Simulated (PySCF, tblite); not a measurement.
# C₅H₉BNSi radical: geometry, infrared bands and EPR parameters

Wanted: the infrared bands and EPR parameters of C₅H₉BNSi radical (`[BH][C@@H]([SiH2]N)C(=C)C#C`), by calculation.

Programs: tblite 0.8.0 and PySCF 2.14.0, with density-fitted response routines of our own. Each step states its level of theory. These are calculated values for one molecule in the gas phase, unless marked as measured. Atoms are numbered from 0 throughout.

## (1) The starting structure

17 atoms, charge 0, multiplicity 2; geometry from: force field or distance geometry start.

Bonds of the start (Å): B0–C1 1.57, C1–Si2 1.89, Si2–N3 1.79, C1–C4 1.47, C4–C5 1.34, C4–C6 1.45, C6–C7 1.21, B0–H8 1.19, C1–H9 1.12, Si2–H10 1.46, Si2–H11 1.47, N3–H12 1.03, N3–H13 1.06, C5–H14 1.07, C5–H15 1.09, C7–H16 1.08.

## (2) Relaxing the molecule with GFN2-xTB

The job: settings as JSON, then the geometry in Å.

```
{"job": {"kind": "relax", "xc": "GFN2-xTB", "basis": "xTB"}, "charge": 0, "multiplicity": 2}
B     -0.138400    -0.960200    -1.634600
C     -0.075300    -1.052300    -0.065500
Si     1.683100    -0.650800     0.503000
N      2.295400     0.864000    -0.219800
C     -1.088100    -0.196500     0.559800
C     -2.036100    -0.729500     1.340600
C     -1.165700     1.233400     0.366300
C     -1.215200     2.430400     0.209500
H     -1.179100    -0.879200    -2.209900
H     -0.263000    -2.089300     0.317400
H      2.563000    -1.742900     0.093500
H      1.745900    -0.508200     1.960000
H      1.654800     1.658000    -0.086800
H      3.290000     1.039600     0.106700
H     -2.026300    -1.781400     1.518900
H     -2.800400    -0.119600     1.821200
H     -1.251500     3.496600     0.059200
```

Run with:

```console
OMP_NUM_THREADS=1 python probes_run.py task.json out
```

One launch serves the whole session: the jobs run in the order shown.

**Question.** This job is followed by: GFN2-xTB harmonic vibrations, gas phase; UKS B3LYP, pcH-1 on B C H N Si, non-relativistic, mean-field spin-orbit, GIAO. Predict these results of the whole session: strongest single infrared mode (GFN2-xTB); zero-point energy (GFN2-xTB); g(iso) (B3LYP); ⟨S²⟩; largest a(iso) (averaged by class); potential on the surface of density 0.002 e/bohr³, 1st and 99th percentile.

**Answer**, as computed:

| quantity | value |
| --- | --- |
| strongest single infrared mode (GFN2-xTB) | 2164 cm⁻¹, 354 km/mol |
| zero-point energy (GFN2-xTB) | 74.6 kcal/mol |
| g(iso) (B3LYP) | 2.00205 |
| ⟨S²⟩ | 0.752 (exact 0.75) |
| largest a(iso) (averaged by class) | 11B on B0, 343.7 MHz |
| potential on the surface of density 0.002 e/bohr³, 1st and 99th percentile | -1.07 V and 1.68 V |

**Reading.** The optimisation took 74 steps and gained 0.559 eV; among the close pairs (by a distance rule), Si2–N3 changed most, from 1.787 to 1.717 Å. No mode is imaginary among the 45: a minimum at this level. The strongest single mode, at 2164 cm⁻¹, moves mainly H11. Unscaled tight-binding wavenumbers are off by several per cent, some by more. Its intensities can rank the bands wrongly. B0 carries the largest spin population, 0.97 e. The isotropic g lies 0.3 ppt below the free-electron value.

Wall times with 17 atoms in the input: PySCF, 94 s, on one thread of Arm Neoverse V2. The hosts were shared with other jobs, which can slow a run.
